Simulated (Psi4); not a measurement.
# SnH3Se (SMILES [SeH][SnH2]) at UBLYP/def2-TZVP (core potential)

What is the vertical doublet–quartet gap of SnH3Se at UBLYP/def2-TZVP (core potential)? The job is set up through a QCSchema input.

The results are computed with Psi4 1.11.

### 1 The molecule

SnH3Se: 5 atoms, total charge 0, spin state doublet. SMILES: `[SeH][SnH2]`. Geometry: relaxed at PBE0-D4/def2-TZVP. This is one conformer, not always the lowest.

Bond lengths: Se1–Sn2 2.541 Å, Se1–H3 1.469 Å, Sn2–H4 1.727 Å, Sn2–H5 1.723 Å. Angles: Se1–Sn2–H4 107.7°, Se1–Sn2–H5 103.8°, Sn2–Se1–H3 92.1°, H4–Sn2–H5 109.5°.

### 2 Energy and forces at UBLYP/def2-TZVP (core potential)

job.json

```json
{
  "schema_name": "qcschema_input",
  "schema_version": 1,
  "molecule": {
    "schema_name": "qcschema_molecule",
    "schema_version": 2,
    "symbols": ["Se", "Sn", "H", "H", "H"],
    "geometry": [1.9071116, -1.7829566, 2.04921901, 0.09921062, 0.85793566, -1.53048919, 0.10261213, -3.83860068, 1.57792131, -3.15414187, 0.75059922, -1.29899774, 1.13950485, 3.87393856, -0.87551011],
    "molecular_charge": 0,
    "molecular_multiplicity": 2,
    "fix_symmetry": "c1",
    "fix_com": true,
    "fix_orientation": true
  },
  "driver": "gradient",
  "model": {
    "method": "blyp",
    "basis": "def2-TZVP"
  },
  "keywords": {
    "reference": "uks",
    "puream": true,
    "e_convergence": 1e-09,
    "d_convergence": 1e-08,
    "scf_type": "pk",
    "dft_radial_points": 99,
    "dft_spherical_points": 590,
    "maxiter": 200,
    "scf_properties": ["MULLIKEN_CHARGES", "QUADRUPOLE", "LOWDIN_CHARGES"]
  }
}
```

Launch:

```bash
psi4 --qcschema job.json -n 1 --memory 1600MB
```

stdout:

```text
[...]
    !!!  WARNING: ECP capability is in beta. Please check occupations closely.  !!!
[...]
  Running in c1 symmetry.
[...]
  Nuclear repulsion =  196.366997445981667
[...]
  Multiplicity = 2
[...]
  Nalpha       = 30
  Nbeta        = 29
[...]
    Number of basis functions: 116
[...]
 WARNING: Atomic UHF is not converging! Try casting from a smaller basis or call Rob at CCMST.
   -------------------------
[...]
   @UKS iter   1: -2616.61567389403444   -2.38245e+00   1.97183e-02 DIIS/ADIIS
[...]
   @UKS iter  14: -2617.62129787021331   -8.18545e-12   6.32022e-09 DIIS
[...]
   @S^2 Observed:                7.516123582E-01
[...]
    Orbital Energies [Eh]
    ---------------------
    Alpha Occupied:
       1A   -452.233693     2A    -57.437230     3A    -51.597007
       4A    -51.596273     5A    -51.594438     6A     -7.537162
       7A     -5.532046     8A     -5.529225     9A     -5.523463
      10A     -4.899862    11A     -3.280494    12A     -3.277617
      13A     -3.275603    14A     -1.976163    15A     -1.975387
      16A     -1.970901    17A     -1.968859    18A     -1.968026
      19A     -0.942403    20A     -0.939790    21A     -0.939502
      22A     -0.937635    23A     -0.935785    24A     -0.639046
      25A     -0.452249    26A     -0.351847    27A     -0.293783
      28A     -0.275503    29A     -0.230818    30A     -0.177591
    Alpha Virtual:
[...]
  @UKS Final Energy: -2617.62129787021331
   => Energetics <=
    Nuclear Repulsion Energy =            196.3669974459816672
    One-Electron Energy =               -4113.0301686841121409
    Two-Electron Energy =                1405.2726129065899840
    DFT Exchange-Correlation Energy =    -106.2307395386727507
    Empirical Dispersion Energy =           0.0000000000000000
    VV10 Nonlocal Energy =                  0.0000000000000000
    Total Energy =                      -2617.6212978702133114
[...]
 Multipole Moments:
 ------------------------------------------------------------------------------------
     Multipole            Electronic (a.u.)      Nuclear  (a.u.)        Total (a.u.)
 ------------------------------------------------------------------------------------
 L = 1.  Multiply by 2.5417464519 to convert [e a0] to [Debye]
 Dipole X            :        -65.2741286           65.1124031           -0.1617255
 Dipole Y            :         40.8828177          -40.9600028           -0.0771851
 Dipole Z            :        -35.7001843           35.4060976           -0.2940867
 Magnitude           :                                                    0.3443830
 L = 2.  Multiply by 1.3450342976 to convert [e a0^2] to [Debye ang]
 Quadrupole XX       :       -170.3656168          135.1346902          -35.2309266
 Quadrupole XY       :        113.2455603         -112.0845577            1.1610026
[...]
  Mulliken Charges: (a.u.)
   Center  Symbol    Alpha    Beta     Spin     Total
       1    SE    17.25021 17.03672  0.21349 -0.28692
       2    SN    11.11900 10.52699  0.59200  0.35401
       3     H     0.44672  0.45153 -0.00481  0.10175
       4     H     0.59810  0.48497  0.11313 -0.08307
       5     H     0.58597  0.49978  0.08619 -0.08576
   Total alpha = 30.00000, Total beta = 29.00000, Total charge = -0.00000
  Lowdin Charges: (a.u.)
   Center  Symbol    Alpha    Beta     Spin     Total
       1    SE    17.09454 16.88359  0.21095  0.02186
[...]
  -Total Gradient:
     Atom            X                  Y                   Z
    ------   -----------------  -----------------  -----------------
       1       -0.008390901880     0.001826131218    -0.010234848368
       2       -0.000706721793    -0.000281577203     0.012957699248
       3        0.004004641662     0.004849128336     0.000628711302
       4        0.006659005160    -0.000292114722    -0.001143883301
       5       -0.001565215400    -0.006096524693    -0.002210843760
[...]
```

The result, in JSON:

```text
{
 "driver": "gradient",
 "model": {
  "method": "blyp",
  "basis": "def2-TZVP"
 },
 "success": true,
 "return_result": [-0.00839090188021327, 0.0018261312176913042, -0.010234848367830313, -0.0007067217925691392, -0.00028157720285833243, 0.012957699248320007, 0.004004641662147937, 0.004849128335920994, 0.000628711302083796, 0.0066590051597053, -0.0002921147222963898, -0.0011438833013984661, -0.0015652154000819, -0.006096524693263966, -0.002210843759706],
 "properties": {
  "calcinfo_nbasis": 116,
  "calcinfo_nmo": 116,
  "calcinfo_nalpha": 30,
  "calcinfo_nbeta": 29,
  "calcinfo_natom": 5,
  "nuclear_repulsion_energy": 196.36699744598167,
  "return_energy": -2617.6212978702133,
  "return_gradient": [-0.00839090188021327, 0.0018261312176913042, -0.010234848367830313, -0.0007067217925691392, -0.00028157720285833243, 0.012957699248320007, 0.004004641662147937, 0.004849128335920994, 0.000628711302083796, 0.0066590051597053, -0.0002921147222963898, -0.0011438833013984661, -0.0015652154000819, -0.006096524693263966, -0.002210843759706],
  "scf_one_electron_energy": -4113.030168684112,
  "scf_two_electron_energy": 1405.27261290659,
  "scf_xc_energy": -106.23073953867275,
  "scf_dipole_moment": [-0.16172549367389877, -0.077185096375608, -0.2940866656908909],
  "scf_total_energy": -2617.6212978702133,
  "scf_total_gradient": [-0.00839090188021327, 0.0018261312176913042, -0.010234848367830313, -0.0007067217925691392, -0.00028157720285833243, 0.012957699248320007, 0.004004641662147937, 0.004849128335920994, 0.000628711302083796, 0.0066590051597053, -0.0002921147222963898, -0.0011438833013984661, -0.0015652154000819, -0.006096524693263966, -0.002210843759706],
  "scf_iterations": 14
 }
}
```

Wall time 53 s (1 thread of Intel Xeon Platinum 8375C at 2.90GHz (Ice Lake), shared host); peak memory 0.72 GiB.

### 3 The quartet at the same level

h3sesn.json

```json
{
  "schema_name": "qcschema_input",
  "schema_version": 1,
  "molecule": {
    "schema_name": "qcschema_molecule",
    "schema_version": 2,
    "symbols": ["Se", "Sn", "H", "H", "H"],
    "geometry": [1.9071116, -1.7829566, 2.04921901, 0.09921062, 0.85793566, -1.53048919, 0.10261213, -3.83860068, 1.57792131, -3.15414187, 0.75059922, -1.29899774, 1.13950485, 3.87393856, -0.87551011],
    "molecular_charge": 0,
    "molecular_multiplicity": 4,
    "fix_symmetry": "c1",
    "fix_com": true,
    "fix_orientation": true
  },
  "driver": "gradient",
  "model": {
    "method": "blyp",
    "basis": "def2-TZVP"
  },
  "keywords": {
    "reference": "uks",
    "puream": true,
    "e_convergence": 1e-09,
    "d_convergence": 1e-08,
    "scf_type": "pk",
    "dft_radial_points": 99,
    "dft_spherical_points": 590,
    "maxiter": 200,
    "scf_properties": ["DIPOLE", "MAYER_INDICES", "QUADRUPOLE"]
  }
}
```

Launch:

```bash
psi4 --qcschema h3sesn.json -n 1 --memory 1600MB
```

stdout, shortened:

```text
[...]
    !!!  WARNING: ECP capability is in beta. Please check occupations closely.  !!!
[...]
  Running in c1 symmetry.
[...]
  Nuclear repulsion =  196.366997445981667
[...]
  Multiplicity = 4
[...]
  Nalpha       = 31
  Nbeta        = 28
[...]
    Number of basis functions: 116
[...]
   @UKS iter   1: -2616.42460565426381   -2.19138e+00   1.95486e-02 ADIIS/DIIS
[...]
   @UKS iter  21: -2617.44118266397118    3.18323e-12   3.43506e-09 DIIS
[...]
   @S^2 Observed:                3.752418588E+00
[...]
  @UKS Final Energy: -2617.44118266397118
   => Energetics <=
    Nuclear Repulsion Energy =            196.3669974459816672
    One-Electron Energy =               -4110.9013592805513326
    Two-Electron Energy =                1403.2967436098342660
    DFT Exchange-Correlation Energy =    -106.2035644392359472
    Empirical Dispersion Energy =           0.0000000000000000
    VV10 Nonlocal Energy =                  0.0000000000000000
    Total Energy =                      -2617.4411826639711762
[...]
 Multipole Moments:
 ------------------------------------------------------------------------------------
     Multipole            Electronic (a.u.)      Nuclear  (a.u.)        Total (a.u.)
 ------------------------------------------------------------------------------------
 L = 1.  Multiply by 2.5417464519 to convert [e a0] to [Debye]
 Dipole X            :        -64.7598794           65.1124031            0.3525238
 Dipole Y            :         40.2668856          -40.9600028           -0.6931172
 Dipole Z            :        -34.9076491           35.4060976            0.4984486
 Magnitude           :                                                    0.9236533
 L = 2.  Multiply by 1.3450342976 to convert [e a0^2] to [Debye ang]
 Quadrupole XX       :       -170.3483305          135.1346902          -35.2136403
 Quadrupole XY       :        112.0582650         -112.0845577           -0.0262927
[...]
  -Total Gradient:
     Atom            X                  Y                   Z
    ------   -----------------  -----------------  -----------------
       1       -0.041993105076     0.024857390650    -0.061331151556
       2        0.023435801111    -0.045451053547     0.054605291801
       3        0.013721317952     0.027900813565     0.001229897027
       4        0.006177570985    -0.001007272483     0.000457624634
       5       -0.001340145655    -0.006295679140     0.005036264358
[...]
```

The result, in JSON:

```text
{
 "driver": "gradient",
 "model": {
  "method": "blyp",
  "basis": "def2-TZVP"
 },
 "success": true,
 "return_result": [-0.0419931050758703, 0.02485739064961391, -0.0613311515558811, 0.023435801111252624, -0.04545105354709983, 0.054605291801471986, 0.013721317951622597, 0.027900813564831914, 0.0012298970268240922, 0.006177570984796946, -0.0010072724834701563, 0.00045762463357357144, -0.0013401456548293167, -0.006295679140116764, 0.0050362643575178265],
 "properties": {
  "calcinfo_nbasis": 116,
  "calcinfo_nmo": 116,
  "calcinfo_nalpha": 31,
  "calcinfo_nbeta": 28,
  "calcinfo_natom": 5,
  "nuclear_repulsion_energy": 196.36699744598167,
  "return_energy": -2617.441182663971,
  "return_gradient": [-0.0419931050758703, 0.02485739064961391, -0.0613311515558811, 0.023435801111252624, -0.04545105354709983, 0.054605291801471986, 0.013721317951622597, 0.027900813564831914, 0.0012298970268240922, 0.006177570984796946, -0.0010072724834701563, 0.00045762463357357144, -0.0013401456548293167, -0.006295679140116764, 0.0050362643575178265],
  "scf_one_electron_energy": -4110.901359280551,
  "scf_two_electron_energy": 1403.2967436098343,
  "scf_xc_energy": -106.20356443923595,
  "scf_dipole_moment": [0.35252379728378, -0.693117175227485, 0.4984485678954158],
  "scf_total_energy": -2617.441182663971,
  "scf_total_gradient": [-0.0419931050758703, 0.02485739064961391, -0.0613311515558811, 0.023435801111252624, -0.04545105354709983, 0.054605291801471986, 0.013721317951622597, 0.027900813564831914, 0.0012298970268240922, 0.006177570984796946, -0.0010072724834701563, 0.00045762463357357144, -0.0013401456548293167, -0.006295679140116764, 0.0050362643575178265],
  "scf_iterations": 21
 }
}
```

Run time: 71 s. Hardware: 1 thread of Intel Xeon Platinum 8375C at 2.90GHz (Ice Lake), shared host; peak memory 0.73 GiB.

### 4 Results

Level: UBLYP/def2-TZVP (core potential).

| quantity | value |
| --- | --- |
| doublet: total energy | -2617.62130 Eh |
| doublet: dipole moment | 0.88 D |
| doublet: HOMO energy (highest over α and β) | -4.83 eV |
| doublet: LUMO energy (lowest over α and β) | -4.13 eV |
| doublet: ⟨S²⟩ | 0.752 |
| doublet: largest force on an atom | 0.687 eV/Å |
| quartet: total energy | -2617.44118 Eh |
| quartet: dipole moment | 2.35 D |
| quartet: HOMO energy (highest over α and β) | -1.89 eV |
| quartet: ⟨S²⟩ | 3.752 |
| quartet: largest force on an atom | 4.030 eV/Å |
| vertical energy of the quartet above the doublet | 4.901 eV |

**Reading.** At this shape the quartet lies 4.90 eV (113 kcal/mol) above the doublet. The largest force (doublet) is 0.69 eV/Å: the shape isn't a stationary point for this species at this level.
